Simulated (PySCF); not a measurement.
**BW (quartet): basis, grid and Hamiltonian**

Aim: see how much the energy and properties of BW (quartet) depend on the numerical set-up.

Program: PySCF 2.14.0. Level of theory: each script names its method and basis. These are calculated values, not measurements.

2 further runs of the same task are left out: 2 that didn't finish.

### 1 The starting structure

BW (quartet): 2 atoms, charge 0, spin multiplicity 4.

Bond lengths: B1–W2 1.890 Å.

### 2 Base script

input.py reads:

```python
from pyscf import gto, scf

mol = gto.M(
    atom='B 0 0 0; W 0 0 1.89',
    basis='sbkjc',
    ecp={'B': 'sbkjc', 'W': 'sbkjc'},
    charge=0,
    spin=3,
    verbose=3,
)
mf = scf.UHF(mol)
mf.level_shift = 0.3
mf = mf.newton()
mf.kernel()
mf.dip_moment()
print('orbital energies (hartree):', [e[max(0, n-3):n+3].round(4) for e, n in zip(mf.mo_energy, mol.nelec)])
```

The run is started by

```sh
> OMP_NUM_THREADS=1 python input.py
```

Standard output:

```text
WARN: HOMO 0.103468440416476 >= LUMO 0.0651397624038244

converged SCF energy = -69.4489815022432  <S^2> = 3.7980139  2S+1 = 4.0239353
Dipole moment(X, Y, Z, Debye):  0.00000, -0.00001,  1.73802
orbital energies (hartree): [array([-0.3672, -0.3334, -0.2109, -0.0051, -0.003 , -0.0029]), array([-0.5043, -0.3567, -0.3314, -0.0105,  0.0328,  0.0336])]
```

Run time: 1.6 s. Hardware: 1 thread of Arm Neoverse N1, shared host.

In short: E(SCF) = -69.448982 Eh, ⟨S²⟩ = 3.798, μ = 1.74 D.

The bond length is a typed value, not an optimised one. No search for the lowest state was made; open d or f shells can end in a higher solution. The quartet is typed in the script; nothing here shows that it is the ground state.

### 3 Cartesian functions on

Variant 1 changes Cartesian functions: off → on.

input.py, as its differences from that of step 2:

```diff
@@ -8,2 +8,3 @@
     spin=3,
+    cart=True,
     verbose=3,
```

The run is started by

```sh
> OMP_NUM_THREADS=1 python input.py
```

Standard output:

```text
WARN: HOMO 0.103468440416477 >= LUMO 0.0630429656769942

converged SCF energy = -69.4500820140364  <S^2> = 3.7977178  2S+1 = 4.0237882
Dipole moment(X, Y, Z, Debye):  0.00005, -0.00001,  1.75932
orbital energies (hartree): [array([-0.367 , -0.334 , -0.211 , -0.0052, -0.0031, -0.003 ]), array([-0.5046, -0.3564, -0.3311, -0.011 ,  0.0327,  0.0331])]
```

Wall time 1.8 s (1 thread of Arm Neoverse N1, shared host).

Outcome: E(SCF) = -69.450082 Eh (-0.0299 eV from the base), ⟨S²⟩ = 3.798, μ = 1.76 D.

### 4 Crenbl

Variant 2 changes basis set: sbkjc → crenbl. The core potential changes with it: totals don't compare.

input.py, as its differences from that of step 2:

```diff
@@ -4,4 +4,4 @@
     atom='B 0 0 0; W 0 0 1.89',
-    basis='sbkjc',
-    ecp={'B': 'sbkjc', 'W': 'sbkjc'},
+    basis='crenbl',
+    ecp={'B': 'crenbl', 'W': 'crenbl'},
     charge=0,
```

The run is started by

```sh
> OMP_NUM_THREADS=1 python input.py
```

Standard output:

```text
WARN: HOMO -0.275635600994157 >= LUMO -0.294864737872539

converged SCF energy = -69.4977251792221  <S^2> = 5.3276336  2S+1 = 4.7234028
Dipole moment(X, Y, Z, Debye): -0.00000, -0.00000,  2.85800
orbital energies (hartree): [array([-0.3301, -0.3301, -0.3062,  0.0008,  0.0575,  0.0575]), array([-0.5726, -0.3012, -0.3012,  0.0046,  0.0603,  0.1105])]
```

Run time: 2.3 s. Hardware: 1 thread of Arm Neoverse N1, shared host.

This run: E(SCF) = -69.497725 Eh, ⟨S²⟩ = 5.328, μ = 2.86 D.

⟨S²⟩ = 5.33 against 3.75 for a pure state: the determinant is spin-contaminated. The dipole jumps, so this run has probably reached another unrestricted solution.

### 5 Side by side

| run | E(SCF) (hartree) | from base (eV) | SCF dipole (D) | functions |
| --- | --- | --- | --- | --- |
| base | -69.448982 | 0 | 1.74 | 39 |
| Cartesian functions on | -69.450082 | -0.0299 | 1.76 | n/a |
| crenbl | -69.497725 | not comparable | 2.86 | 56 |

Wall time on 1 thread of Arm Neoverse N1, shared host, start-up included: base 1.6 s; Cartesian functions on 1.8 s; crenbl 2.3 s.

What this shows: Total energies from different bases, Hamiltonians or methods carry different errors, so properties are taken as differences within one set-up.
